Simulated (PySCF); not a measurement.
# H₁₀NPSi₃: a tour of settings, part 2 of 2

PySCF 2.14.0. Atoms count from 0. The steps go on from the part before.

## 4. J couplings: OPBE/6-311G**

What the job is given:

```
{"job": {"kind": "j", "xc": "OPBE", "basis": "6-311G**", "grid": 1}, "charge": 0, "multiplicity": 1}
Si    -1.880675    -1.173333    -0.244313
N     -0.550581    -0.061307    -0.041709
Si    -0.736770     1.601373     0.475476
Si     1.018555    -0.708122    -0.405335
P      2.547232     0.899699    -0.169424
H     -3.106282    -0.456841     0.084354
H     -1.672786    -2.310508     0.654001
H     -1.882183    -1.638312    -1.631940
H     -2.167897     1.818744     0.662144
H     -0.199614     2.488664    -0.556268
H     -0.021601     1.772902     1.744427
H      1.262107    -1.866710     0.466587
H      1.064028    -1.155977    -1.803686
H      3.611608     0.065072    -0.449419
H      2.710444     0.732647     1.193196
```

Method: OPBE/6-311G** indirect spin-spin coupling, non-relativistic, gas phase.

The program printed:

```text
final grid: 55488 points
cycle   1  E = -1270.4134093502  dE =  9.914e-02  |g| = 5.483e-01  |ddm| = 2.995e+00
cycle   2  E = -1270.2039828297  dE =  2.094e-01  |g| = 1.061e+00  |ddm| = 1.533e+00
cycle   3  E = -1270.4707544569  dE = -2.668e-01  |g| = 1.382e-01  |ddm| = 1.228e+00
cycle   4  E = -1270.4752925251  dE = -4.538e-03  |g| = 4.328e-02  |ddm| = 1.885e-01
cycle   5  E = -1270.4757970798  dE = -5.046e-04  |g| = 1.100e-02  |ddm| = 7.016e-02
cycle   6  E = -1270.4758346606  dE = -3.758e-05  |g| = 3.036e-03  |ddm| = 2.091e-02
cycle   7  E = -1270.4758379090  dE = -3.248e-06  |g| = 4.911e-04  |ddm| = 4.823e-03
cycle   8  E = -1270.4758379830  dE = -7.406e-08  |g| = 1.536e-04  |ddm| = 9.070e-04
cycle   9  E = -1270.4758379911  dE = -8.030e-09  |g| = 4.097e-05  |ddm| = 2.795e-04
cycle  10  E = -1270.4758379918  dE = -6.758e-10  |g| = 8.973e-06  |ddm| = 7.841e-05
converged SCF energy = -1270.4758379918

Indirect spin-spin couplings (Hz)
  i      j    bonds     total        FC       PSO       DSO        SD
  0 Si   1 N    1      3.513     5.244    -2.093     0.058     0.303
  0 Si   2 Si   2      1.800     2.125    -0.243    -0.015    -0.068
  0 Si   3 Si   2      1.706     1.580     0.215    -0.001    -0.089
  0 Si   4 P    3     -2.409    -2.304    -0.008     0.072    -0.169
  0 Si   5 H    1   -172.699  -173.099     0.837    -0.276    -0.160
  0 Si   6 H    1   -166.103  -166.500     0.817    -0.274    -0.146
  0 Si   7 H    1   -166.939  -167.338     0.820    -0.274    -0.147
  0 Si   8 H    3     -5.475    -5.573     0.101    -0.078     0.075
  0 Si   9 H    3     -2.729    -2.845    -0.091     0.211    -0.005
  0 Si  10 H    3     -2.437    -2.550    -0.085     0.201    -0.003
  0 Si  11 H    3     -0.862    -0.917     0.030    -0.016     0.041
  0 Si  12 H    3     -1.248    -1.305     0.024    -0.006     0.039
  0 Si  14 H    4      0.420     0.397    -0.101     0.146    -0.021
  1 N    2 Si   1      5.201     6.706    -1.879     0.060     0.314
  1 N    3 Si   1      2.301     4.254    -2.300     0.065     0.282
  1 N    4 P    2     -7.288    -7.019    -0.016    -0.006    -0.247
  1 N    5 H    2     -2.300    -2.345     0.010     0.020     0.015
  1 N    6 H    2     -2.908    -2.919    -0.017     0.025     0.003
  1 N    7 H    2     -3.000    -3.014    -0.015     0.024     0.005
  1 N    8 H    2     -2.802    -2.831     0.005     0.008     0.016
  1 N    9 H    2     -2.569    -2.571    -0.018     0.018     0.003
  1 N   10 H    2     -2.993    -2.994    -0.012     0.011     0.001
  1 N   11 H    2     -3.975    -3.985    -0.013     0.016     0.007
  1 N   12 H    2     -2.462    -2.469    -0.021     0.025     0.004
  1 N   13 H    3     -2.825    -2.924    -0.044     0.138     0.006
  1 N   14 H    3      0.308     0.328    -0.015    -0.007     0.003
  2 Si   3 Si   2      0.905     0.943     0.090    -0.005    -0.124
  2 Si   4 P    3    -20.817   -20.058    -0.473    -0.033    -0.253
  2 Si   5 H    3     -5.637    -5.734     0.096    -0.075     0.076
  2 Si   6 H    3     -2.860    -2.981    -0.087     0.210    -0.002
  2 Si   7 H    3     -2.875    -2.992    -0.091     0.212    -0.005
  2 Si   8 H    1   -167.793  -168.200     0.847    -0.290    -0.150
  2 Si   9 H    1   -176.967  -177.366     0.883    -0.304    -0.180
  2 Si  10 H    1   -167.520  -167.922     0.840    -0.305    -0.133
  2 Si  11 H    3     -1.521    -1.601    -0.131     0.214    -0.003
  2 Si  12 H    3     -1.921    -2.005    -0.125     0.212    -0.002
  2 Si  13 H    4     -2.052    -2.211    -0.129     0.266     0.022
  3 Si   4 P    1     54.836    54.833     7.696    -0.092    -7.600
  3 Si   5 H    3     -8.889    -8.965    -0.180     0.303    -0.047
  3 Si   6 H    3     -1.033    -1.092     0.047    -0.031     0.042
  3 Si   7 H    3     -1.116    -1.167     0.048    -0.039     0.042
  3 Si   8 H    3     -7.893    -7.934    -0.195     0.293    -0.057
  3 Si   9 H    3     -0.755    -0.800     0.021    -0.001     0.024
  3 Si  10 H    3     -0.448    -0.503     0.025     0.004     0.027
  3 Si  11 H    1   -172.839  -173.171     0.873    -0.388    -0.153
  3 Si  12 H    1   -169.290  -169.605     0.857    -0.389    -0.153
  3 Si  13 H    2      5.242     5.159     0.204    -0.029    -0.091
  3 Si  14 H    2      7.534     7.343     0.282    -0.023    -0.068
  4 P    5 H    4      3.422     3.611     0.167    -0.363     0.006
  4 P    6 H    4     -0.567    -0.469     0.170    -0.304     0.036
  4 P    7 H    4     -0.271    -0.147     0.112    -0.282     0.047
  4 P    8 H    4     10.723    10.981     0.261    -0.473    -0.046
  4 P    9 H    4      6.687     6.624    -0.203     0.351    -0.086
  4 P   10 H    4      3.155     2.906     0.136     0.268    -0.154
  4 P   11 H    2     -2.966    -2.127    -0.309    -0.333    -0.197
  4 P   12 H    2     26.008    26.477    -0.241    -0.218    -0.010
  4 P   13 H    1    129.917   122.200     7.509     0.456    -0.247
  4 P   14 H    1    126.226   118.810     7.244     0.495    -0.324
  5 H    6 H    2     -0.264     0.891     0.908    -2.063         -
  5 H    7 H    2     -0.147     1.027     0.920    -2.094         -
  5 H    8 H    4      0.389    -0.654    -1.079     2.122         -
  5 H    9 H    4     -0.167     0.212     0.410    -0.789         -
  5 H   10 H    4     -0.207     0.146     0.384    -0.737         -
  5 H   11 H    4     -0.889    -0.250     0.671    -1.310         -
  5 H   12 H    4     -0.749    -0.122     0.664    -1.291         -
  5 H   13 H    5     -0.368     0.140     0.555    -1.063         -
  5 H   14 H    5     -0.496    -0.162     0.418    -0.752         -
  6 H    7 H    2      5.144     6.187     0.868    -1.911         -
  6 H    8 H    4     -0.342     0.052     0.420    -0.815         -
  6 H    9 H    4      0.630     1.313     0.814    -1.498         -
  6 H   10 H    4     -0.533    -0.319     0.301    -0.515         -
  6 H   11 H    4      0.229    -0.444    -0.677     1.350         -
  6 H   13 H    5     -0.377    -0.067     0.337    -0.647         -
  7 H    8 H    4     -0.266     0.128     0.418    -0.812         -
  7 H    9 H    4     -0.564    -0.327     0.328    -0.566         -
  7 H   10 H    4      0.697     1.380     0.814    -1.497         -
  7 H   11 H    4      0.216     0.393     0.212    -0.390         -
  7 H   12 H    4      0.264    -0.402    -0.666     1.332         -
  7 H   13 H    5     -0.398    -0.084     0.338    -0.652         -
  7 H   14 H    5     -0.298     0.140     0.503    -0.940         -
  8 H    9 H    2      0.526     1.619     0.870    -1.963         -
  8 H   10 H    2     -0.120     0.942     0.840    -1.902         -
  8 H   11 H    4     -0.337     0.216     0.691    -1.243         -
  8 H   12 H    4      0.177     0.724     0.680    -1.227         -
  8 H   13 H    5      0.688     1.411     0.712    -1.434         -
  8 H   14 H    5     -0.551    -0.040     0.496    -1.007         -
  9 H   10 H    2      6.761     7.791     0.843    -1.873         -
  9 H   11 H    4     -0.690     0.029     0.750    -1.469         -
  9 H   12 H    4      0.623     0.722     0.124    -0.223         -
  9 H   13 H    5      0.875     1.530     0.585    -1.240         -
  9 H   14 H    5     -0.501    -0.322     0.180    -0.360         -
 10 H   12 H    4     -1.028    -0.307     0.753    -1.474         -
 10 H   13 H    5      0.748     1.328     0.556    -1.136         -
 10 H   14 H    5      1.517     0.676    -0.836     1.677         -
 11 H   12 H    2      7.486     8.335     0.718    -1.567         -
 11 H   13 H    3      0.379     0.317    -0.072     0.135         -
 11 H   14 H    3      5.252     4.984    -0.281     0.549         -
 12 H   13 H    3      0.646     0.567    -0.070     0.148         -
 12 H   14 H    3      7.788     8.912     0.910    -2.034         -
 13 H   14 H    2    -14.177   -14.216     0.759    -0.720         -
```

Wall time 50 s (1 thread of Arm Neoverse N1, shared host); peak memory 0.66 GiB.

The basis is not made for couplings: without tight functions at the nuclei these values are rough.

Couplings of 1 Hz or more, nine at most for each number of bonds, with means over like pairs (isotopes 1H, 15N, 31P, 29Si):

| pair | bonds | J (Hz) | Fermi contact (Hz) |
| --- | --- | --- | --- |
| Si3–H11 | 1 | -171.1 | -171.4 |
| Si0–H5 | 1 | -169.7 | -170.1 |
| P4–H13 | 1 | 128.1 | 120.5 |
| Si3–P4 | 1 | 54.8 | 54.8 |
| Si0–N1 | 1 | 4.4 | 6.0 |
| N1–Si3 | 1 | 2.3 | 4.3 |
| H13–H14 | 2 | -14.2 | -14.2 |
| P4–H11 | 2 | 11.5 | 12.2 |
| H11–H12 | 2 | 7.5 | 8.3 |
| N1–P4 | 2 | -7.3 | -7.0 |
| Si3–H13 | 2 | 6.4 | 6.3 |
| N1–H11 | 2 | -3.2 | -3.2 |
| N1–H5 | 2 | -2.8 | -2.8 |
| H5–H6 | 2 | 2.0 | 3.1 |
| Si0–Si2 | 2 | 1.8 | 2.1 |
| Si0–P4 | 3 | -11.6 | -11.2 |
| Si0–H8 | 3 | -3.7 | -3.8 |
| H11–H13 | 3 | 3.5 | 3.7 |
| Si3–H5 | 3 | -3.4 | -3.4 |
| Si0–H11 | 3 | -1.4 | -1.5 |
| N1–H13 | 3 | -1.3 | -1.3 |
| P4–H5 | 4 | 3.9 | 3.9 |

The spin-dipole term was solved for some atoms only; pairs without it lack that part.

Quadrupole couplings from the field gradients of the same density:

| atom | isotope | eQq/h (MHz) | η |
| --- | --- | --- | --- |
| N1 | 14N | -2.977 | 0.08 |

Shifts (PBE0/pcSseg-1, unscaled) and these couplings together give the proton spectrum at 400 MHz below.

1H NMR δ 5.39 (dt, J = 11.5, 3.5 Hz, 2H), 4.84 (d, J = 3.9 Hz, 6H), 1.29 (dt, J = 128.1, 3.5 Hz, 2H). The letters are first-order; like nuclei with unlike couplings give more lines.

## 5. Spin-spin couplings: PBE0/cc-pVDZ

Settings changed since step 4:

```diff
@@ -1,2 +1,2 @@
-{"job": {"kind": "j", "xc": "OPBE", "basis": "6-311G**", "grid": 1}, "charge": 0, "multiplicity": 1}
+{"job": {"kind": "j", "xc": "PBE0", "basis": "cc-pVDZ", "grid": 1}, "charge": 0, "multiplicity": 1}
 Si    -1.880675    -1.173333    -0.244313
```

Level: PBE0/cc-pVDZ indirect spin-spin coupling, non-relativistic, gas phase.

The program printed:

```text
final grid: 55488 points
cycle   1  E = -1270.0093826895  dE =  2.046e-01  |g| = 4.341e-01  |ddm| = 6.472e+00
cycle   2  E = -1269.9450788580  dE =  6.430e-02  |g| = 6.759e-01  |ddm| = 1.595e+00
cycle   3  E = -1270.0505949370  dE = -1.055e-01  |g| = 6.022e-02  |ddm| = 9.222e-01
cycle   4  E = -1270.0515573632  dE = -9.624e-04  |g| = 1.834e-02  |ddm| = 1.741e-01
cycle   5  E = -1270.0516827911  dE = -1.254e-04  |g| = 3.489e-03  |ddm| = 6.027e-02
cycle   6  E = -1270.0516874692  dE = -4.678e-06  |g| = 6.578e-04  |ddm| = 1.081e-02
cycle   7  E = -1270.0516876174  dE = -1.482e-07  |g| = 1.364e-04  |ddm| = 2.155e-03
cycle   8  E = -1270.0516876242  dE = -6.792e-09  |g| = 2.376e-05  |ddm| = 3.994e-04
cycle   9  E = -1270.0516876244  dE = -1.969e-10  |g| = 7.219e-06  |ddm| = 8.478e-05
converged SCF energy = -1270.0516876244

Indirect spin-spin couplings (Hz)
  i      j    bonds     total        FC       PSO       DSO        SD
  0 Si   1 N    1     13.077    14.538    -1.807     0.059     0.287
  0 Si   2 Si   2     -1.447    -1.098    -0.292    -0.014    -0.043
  0 Si   3 Si   2     -1.840    -1.815     0.052    -0.000    -0.077
  0 Si   4 P    3     -3.629    -3.566     0.032     0.072    -0.167
  0 Si   5 H    1   -188.824  -189.108     0.940    -0.280    -0.376
  0 Si   6 H    1   -186.252  -186.614     1.005    -0.277    -0.366
  0 Si   7 H    1   -186.845  -187.202     1.003    -0.278    -0.368
  0 Si   8 H    3     -4.425    -4.474     0.051    -0.077     0.075
  0 Si   9 H    3     -2.116    -2.267    -0.049     0.211    -0.011
  0 Si  10 H    3     -1.859    -2.005    -0.046     0.201    -0.009
  0 Si  11 H    3     -0.846    -0.894     0.025    -0.016     0.040
  0 Si  12 H    3     -1.177    -1.230     0.020    -0.006     0.039
  0 Si  14 H    4      0.461     0.405    -0.069     0.145    -0.021
  1 N    2 Si   1     14.005    15.278    -1.629     0.061     0.295
  1 N    3 Si   1     12.972    14.602    -1.973     0.066     0.277
  1 N    4 P    2     -5.803    -5.546    -0.044    -0.006    -0.207
  1 N    5 H    2     -1.947    -1.996     0.009     0.020     0.021
  1 N    6 H    2     -2.883    -2.899    -0.026     0.024     0.018
  1 N    7 H    2     -2.940    -2.959    -0.024     0.023     0.019
  1 N    8 H    2     -2.377    -2.405    -0.001     0.008     0.021
  1 N    9 H    2     -2.702    -2.713    -0.025     0.017     0.018
  1 N   10 H    2     -3.093    -3.101    -0.021     0.011     0.017
  1 N   11 H    2     -3.674    -3.688    -0.021     0.016     0.019
  1 N   12 H    2     -2.433    -2.446    -0.029     0.025     0.017
  1 N   13 H    3     -2.643    -2.773    -0.015     0.138     0.007
  1 N   14 H    3      0.306     0.328    -0.017    -0.007     0.002
  2 Si   3 Si   2     -2.240    -2.156     0.009    -0.005    -0.088
  2 Si   4 P    3    -18.407   -17.719    -0.465    -0.033    -0.190
  2 Si   5 H    3     -4.601    -4.653     0.053    -0.075     0.075
  2 Si   6 H    3     -2.240    -2.400    -0.041     0.209    -0.008
  2 Si   7 H    3     -2.234    -2.391    -0.044     0.212    -0.011
  2 Si   8 H    1   -185.196  -185.496     0.961    -0.293    -0.368
  2 Si   9 H    1   -195.458  -195.755     0.996    -0.307    -0.392
  2 Si  10 H    1   -186.974  -187.333     1.017    -0.309    -0.350
  2 Si  11 H    3     -1.151    -1.277    -0.079     0.213    -0.009
  2 Si  12 H    3     -1.436    -1.563    -0.077     0.212    -0.008
  2 Si  13 H    4     -2.053    -2.262    -0.075     0.265     0.018
  3 Si   4 P    1     19.142    20.290     6.360    -0.093    -7.415
  3 Si   5 H    3     -7.769    -7.913    -0.120     0.303    -0.039
  3 Si   6 H    3     -0.951    -0.982     0.016    -0.031     0.045
  3 Si   7 H    3     -1.017    -1.042     0.020    -0.039     0.044
  3 Si   8 H    3     -7.268    -7.384    -0.127     0.292    -0.049
  3 Si   9 H    3     -0.400    -0.441     0.018    -0.001     0.024
  3 Si  10 H    3     -0.257    -0.308     0.021     0.003     0.026
  3 Si  11 H    1   -192.224  -192.452     0.988    -0.390    -0.369
  3 Si  12 H    1   -189.051  -189.279     0.979    -0.392    -0.359
  3 Si  13 H    2      6.394     6.357     0.158    -0.028    -0.094
  3 Si  14 H    2      8.911     8.766     0.244    -0.022    -0.077
  4 P    5 H    4      3.186     3.406     0.136    -0.363     0.007
  4 P    6 H    4     -0.577    -0.412     0.102    -0.303     0.035
  4 P    7 H    4     -0.252    -0.095     0.078    -0.282     0.046
  4 P    8 H    4     10.547    10.826     0.241    -0.473    -0.047
  4 P    9 H    4      8.318     7.899     0.165     0.345    -0.092
  4 P   10 H    4      3.920     3.474     0.336     0.266    -0.156
  4 P   11 H    2     -2.609    -1.516    -0.547    -0.328    -0.217
  4 P   12 H    2     21.889    22.326    -0.215    -0.217    -0.006
  4 P   13 H    1    169.641   163.589     5.656     0.489    -0.092
  4 P   14 H    1    163.666   157.803     5.464     0.528    -0.129
  5 H    6 H    2      1.988     3.564     0.482    -2.059         -
  5 H    7 H    2      2.109     3.714     0.485    -2.089         -
  5 H    8 H    4      1.074    -0.360    -0.682     2.116         -
  5 H    9 H    4     -0.350     0.173     0.266    -0.789         -
  5 H   10 H    4     -0.369     0.115     0.253    -0.737         -
  5 H   11 H    4     -1.065    -0.172     0.416    -1.309         -
  5 H   12 H    4     -0.954    -0.076     0.413    -1.290         -
  5 H   13 H    5     -0.523     0.175     0.365    -1.062         -
  5 H   14 H    5     -0.612    -0.154     0.294    -0.752         -
  6 H    7 H    2      6.484     7.909     0.482    -1.907         -
  6 H    8 H    4     -0.489     0.050     0.275    -0.815         -
  6 H    9 H    4      0.334     1.303     0.527    -1.496         -
  6 H   10 H    4     -0.586    -0.301     0.230    -0.516         -
  6 H   11 H    4      0.667    -0.278    -0.399     1.345         -
  6 H   13 H    5     -0.457    -0.042     0.233    -0.647         -
  7 H    8 H    4     -0.425     0.113     0.274    -0.813         -
  7 H    9 H    4     -0.623    -0.305     0.247    -0.566         -
  7 H   10 H    4      0.412     1.380     0.527    -1.496         -
  7 H   12 H    4      0.678    -0.258    -0.392     1.327         -
  7 H   13 H    5     -0.481    -0.060     0.232    -0.652         -
  7 H   14 H    5     -0.483     0.115     0.342    -0.940         -
  8 H    9 H    2      2.541     4.039     0.458    -1.957         -
  8 H   10 H    2      1.923     3.376     0.445    -1.897         -
  8 H   11 H    4     -0.413     0.361     0.469    -1.243         -
  8 H   13 H    5      0.458     1.457     0.435    -1.433         -
  8 H   14 H    5     -0.790    -0.077     0.293    -1.006         -
  9 H   10 H    2      8.124     9.544     0.449    -1.869         -
  9 H   11 H    4     -0.978     0.021     0.469    -1.468         -
  9 H   12 H    4      0.450     0.564     0.110    -0.224         -
  9 H   13 H    5      0.501     1.400     0.341    -1.240         -
  9 H   14 H    5     -0.571    -0.353     0.144    -0.361         -
 10 H   12 H    4     -1.257    -0.255     0.471    -1.473         -
 10 H   13 H    5      0.505     1.293     0.347    -1.135         -
 10 H   14 H    5      1.805     0.654    -0.523     1.673         -
 11 H   12 H    2      8.180     9.342     0.401    -1.563         -
 11 H   13 H    3      0.810     0.675     0.004     0.131         -
 11 H   14 H    3      5.090     4.676    -0.130     0.544         -
 12 H   13 H    3      0.688     0.526     0.016     0.145         -
 12 H   14 H    3      6.595     8.119     0.510    -2.033         -
 13 H   14 H    2    -13.346   -13.497     0.864    -0.712         -
```

It took 59 s on 1 thread of Arm Neoverse N1, shared host; peak memory 0.84 GiB.

The basis is not made for couplings: without tight functions at the nuclei these values are rough.

In short: J(Si3,H11) -190.6 Hz, J(Si0,H5) -188.3 Hz, J(P4,H13) 166.7 Hz (means over like pairs).

## 6. Shielding tensors: r2SCAN/IGLO-II

Settings changed since step 5:

```diff
@@ -1,2 +1,2 @@
-{"job": {"kind": "j", "xc": "PBE0", "basis": "cc-pVDZ", "grid": 1}, "charge": 0, "multiplicity": 1}
+{"job": {"kind": "nmr", "xc": "r2SCAN", "basis": "IGLO-II", "pop": false, "scf": {"aux": "cc-pvdz-ri", "max_cycle": 64}}, "charge": -1, "multiplicity": 1}
 Si    -1.880675    -1.173333    -0.244313
```

Method: r2SCAN/IGLO-II.

The program printed:

```text
RuntimeError: Electron number 75 and spin 0 are not consistent
Note mol.spin = 2S = Nalpha - Nbeta, not 2S+1
```

Hardware: 1 thread of Arm Neoverse N1, shared host.

Why it failed: Charge and multiplicity don't fit the number of electrons: an even count needs an odd multiplicity, and the reverse. Cure: mend the charge or the multiplicity.

## 7. Run by run: spin-spin couplings

Couplings (Hz), each a mean over the pairs like the one named, with basis size and wall time:

| run | Si3–H11 | Si0–H5 | P4–H13 | Si3–P4 | H13–H14 | Si0–P4 | P4–H11 | functions | time |
| --- | --- | --- | --- | --- | --- | --- | --- | --- | --- |
| OPBE/6-311G** | -171.1 | -169.7 | 128.1 | 54.8 | -14.2 | -11.6 | 11.5 | 182 | 50 s |
| PBE0/cc-pVDZ | -190.6 | -188.3 | 166.7 | 19.1 | -13.3 | -11.0 | 9.6 | 136 | 59 s |

## 8. Results

What follows sums up all 2 parts.

```
                                                                quantity                                            value
  1H shifts against TMS (PBE0/pcSseg-1, means over atoms taken as alike)                             5.39, 4.84, 1.29 ppm
29Si shifts against TMS (PBE0/pcSseg-1, means over atoms taken as alike)                                 -28.6, -43.1 ppm
                                  15N shifts against NH3 (PBE0/pcSseg-1)                                        -12.0 ppm
                                31P shifts against H3PO4 (PBE0/pcSseg-1)                                       -301.5 ppm
                           largest coupling of the table (OPBE/6-311G**)                      1J(Si,H) Si3–H11, -171.1 Hz
                               range of J(Si3,H11), mean over like pairs                              -190.6 to -171.1 Hz
                                           property runs in this session  5, of which 1 failed and 1 gave unsound results
```

Single values in the summary come from the first run of each kind that ended normally (PBE0/pcSseg-1; OPBE/6-311G**), which need not be the best level. At PBE0/pcSseg-1: Shielding is most anisotropic at P4 (span 140 ppm, paramagnetic term -348 ppm). In the run at OPBE/6-311G**, the largest coupling of the table is Si3–H11 (mean over like pairs), -171.1 Hz, of which the Fermi-contact term gives -171.4 Hz. Couplings across rotatable bonds belong to this one conformer; where others are populated, the observed values are averages. The coupling Si3–H11, as a mean over pairs of its kind, runs from -190.6 Hz (PBE0/cc-pVDZ) to -171.1 Hz (OPBE/6-311G**). Couplings from bases without tight functions are rough.
